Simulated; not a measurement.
**ClFH2SSn: single point from an input written key by key**

A script is to give a single point from an input written key by key; the system is ClFH2SSn. SMILES: [F][SnH]([SH])[Cl].

Program: an electronic-structure code, driven from Python. Level of theory: MP2/def2-SVP. These are calculated values, not measurements.

**1. Starting point**

Bond lengths: F1–Sn2 1.881 Å, Sn2–S3 2.403 Å, Sn2–Cl4 2.341 Å, Sn2–H5 1.765 Å, S3–H6 1.431 Å. Angles: F1–Sn2–S3 109.6°, F1–Sn2–Cl4 110.5°, F1–Sn2–H5 109.3°, S3–Sn2–Cl4 109.4°, S3–Sn2–H5 110.2°, Cl4–Sn2–H5 107.8°, Sn2–S3–H6 92.2°.

No structure file is read: the coordinates are typed or built in the script.

**2. The script**

File deck_clfh2ssn.py:

```python
# -*- coding: utf-8 -*-
"""ClFH2SSn through the session interface."""

import dft as az
import numpy as np

DECK = """
crystal:
  periodic: [false, false, false]
  atoms:
    - { symbol: F, position_ang: [-1.8823, 0.4297, -1.2906] }
    - { symbol: Sn, position_ang: [-0.2535, -0.0671, -0.4917] }
    - { symbol: S, position_ang: [0.0453, 1.156, 1.5547] }
    - { symbol: Cl, position_ang: [-0.228, -2.363, -0.0372] }
    - { symbol: H, position_ang: [1.0703, 0.2762, -1.6071] }
    - { symbol: H, position_ang: [1.2903, 0.5042, 1.8257] }
basis:
  gaussian: { orbitals: def2-SVP }
correlation:
  method: mp2
output:
  forces: true
"""

session = az.Session.from_yaml(DECK)
report = session.plan(threads=1).execute().report

for key in ("converged", "free_energy_ev", "reference_energy_ev", "n_frozen", "n_occupied", "n_virtual"):
    print(f"{key:22s} {report[key]}")
symbols = ["F", "Sn", "S", "Cl", "H", "H"]
parts = report["correlation"]
for name in ("random_phase", "coupled_cluster", "perturbative"):
    if name in parts:
        print(f"{name:16s} {parts[name]['energy']['hartree']:12.7f} Ha")
if "second_order" in parts:
    pair = parts["second_order"]
    print(f"MP2 same spin {pair['same_spin']['hartree']:.7f} Ha, opposite spin {pair['opposite_spin']['hartree']:.7f} Ha")
field = report["mean_field"]
print("<S^2> =", round(abs(field["state"]["spin_squared"]), 4), " all-electron relativity setting:", field["relativity"])
print("passes:", field["passes"])
if "symmetry" in field:
    print("occupied orbitals by irrep:", field["symmetry"]["occupied"])

print("forces (eV/A)")
for symbol, f in zip(symbols, report["forces_ev_ang"]):
    print(f"  {symbol:2s} {f[0]:9.4f} {f[1]:9.4f} {f[2]:9.4f}")
charges = report["charge_distribution"]
print("dipole moment", round(4.803205 * float(np.linalg.norm(charges["dipole_moment_e_ang"])), 3), "D")
print("Mulliken:", [(s, round(q, 3)) for s, q in zip(symbols, charges["mulliken_charges_e"])])
```

**3. Running it**

On the command line:

```
$ python deck_clfh2ssn.py
```

Log:

```text
converged              True
free_energy_ev         -31871.832262645323
reference_energy_ev    -31856.68838740282
n_frozen               15
n_occupied             [18, 18]
n_virtual              [53, 53]
MP2 same spin -0.1464177 Ha, opposite spin -0.4101095 Ha
<S^2> = 0.0  all-electron relativity setting: none
passes: {'evaluations': 12, 'products': 37}
occupied orbitals by irrep: [{'A': 33}, {'A': 33}]
forces (eV/A)
  F    -1.2299    0.2847   -0.4908
  Sn    2.4568   -0.2049    0.2229
  S     1.4520   -0.8041    0.4150
  Cl   -0.1603    0.1258   -0.0952
  H    -0.7873   -0.2284    0.4279
  H    -1.7314    0.8268   -0.4797
dipole moment 2.384 D
Mulliken: [('F', -0.462), ('Sn', 1.052), ('S', -0.264), ('Cl', -0.308), ('H', -0.121), ('H', 0.103)]
```

It took 5.4 s on 1 thread of Intel Xeon Platinum 8259CL at 2.50GHz (Skylake/Cascade Lake), shared host; peak memory 0.24 GiB.

Lines on the test bed's own set-up are left out of the output.

A comment line of the script is reworded here; the code is as run.

**4. Size and end state of the run**

From the engine's report, whether the script printed it or not:

```tsv
item	value
SCF cycles in all	16
orbitals (without the frozen core)	71
total energy (eV)	-31871.83226
```

**5. The command-line twin**

Run from a file, the same calculation prints its log.

File input.yaml:

```yaml
crystal:
  periodic: [false, false, false]
  atoms:
    - { symbol: F, position_ang: [-1.8823, 0.4297, -1.2906] }
    - { symbol: Sn, position_ang: [-0.2535, -0.0671, -0.4917] }
    - { symbol: S, position_ang: [0.0453, 1.156, 1.5547] }
    - { symbol: Cl, position_ang: [-0.228, -2.363, -0.0372] }
    - { symbol: H, position_ang: [1.0703, 0.2762, -1.6071] }
    - { symbol: H, position_ang: [1.2903, 0.5042, 1.8257] }
basis:
  gaussian: { orbitals: def2-SVP }
correlation:
  method: mp2
output:
  forces: true
```

On the command line:

```
$ dft run input.yaml --threads 1 --pin off --max-ram 4096MiB --backend cpu --events-out ev --progress --plain --runs-dir out
```

Log (excerpt; [...] marks lines left out):

```text
Warning: RAYON_NUM_THREADS=1 ignored (pool sized by the plan → 1); use --threads N
[...]
Functional definition: HF
[...]
888 factors; integrals over basis functions are off by at most 1.1e-3 eV
[...]
mean field -31856.68838740 eV, -1170.7117049981 hartree, gradient 3.9e-6 eV, S^2 0.000000; 0 other end points of the search recorded, 0 dependent functions left out
15 core orbitals not correlated: weight in the atoms' cores, before any rotation towards them, 1.000 or more for the frozen orbitals, at most 0.000 for the correlated occupied ones
reference -31856.68838740 eV, -1170.7117049981 hartree; 18, 18 occupied and 53, 53 virtual orbitals, 888 factors
second order -15.14387524 eV of doubles, -0.00000000 eV of singles
[...]
Total energy: -31871.83226265 eV, -1171.2682321484 hartree
Atom 0 at    -1.882300     0.429700    -1.290600 Å, force    -1.229886     0.284699    -0.490813 eV/Å
Atom 1 at    -0.253500    -0.067100    -0.491700 Å, force     2.456838    -0.204910     0.222851 eV/Å
Atom 2 at     0.045300     1.156000     1.554700 Å, force     1.451968    -0.804085     0.415005 eV/Å
Atom 3 at    -0.228000    -2.363000    -0.037200 Å, force    -0.160253     0.125819    -0.095190 eV/Å
Atom 4 at     1.070300     0.276200    -1.607100 Å, force    -0.787277    -0.228372     0.427862 eV/Å
Atom 5 at     1.290300     0.504200     1.825700 Å, force    -1.731391     0.826850    -0.479715 eV/Å
Dipole moment:     0.483421     0.108135     0.031813 e Å
```

Wall time 4.6 s (1 thread of Intel Xeon Platinum 8259CL at 2.50GHz (Skylake/Cascade Lake), shared host); peak memory 0.2 GiB.

Script and command line differ by 0.000 meV in the energy.

**6. What came out**

```
     quantity           value
 total energy  -31871.8323 eV
largest force      2.475 eV/Å
dipole moment          2.38 D
```

In words: Forces reach 2.48 eV/Å, so the atoms aren't at rest. Reading the output:
- The geometry is a force-field or estimated start, not a minimum of this method, and the basis set is short of its limit.
- def2 sets replace the cores of elements past krypton by effective core potentials.
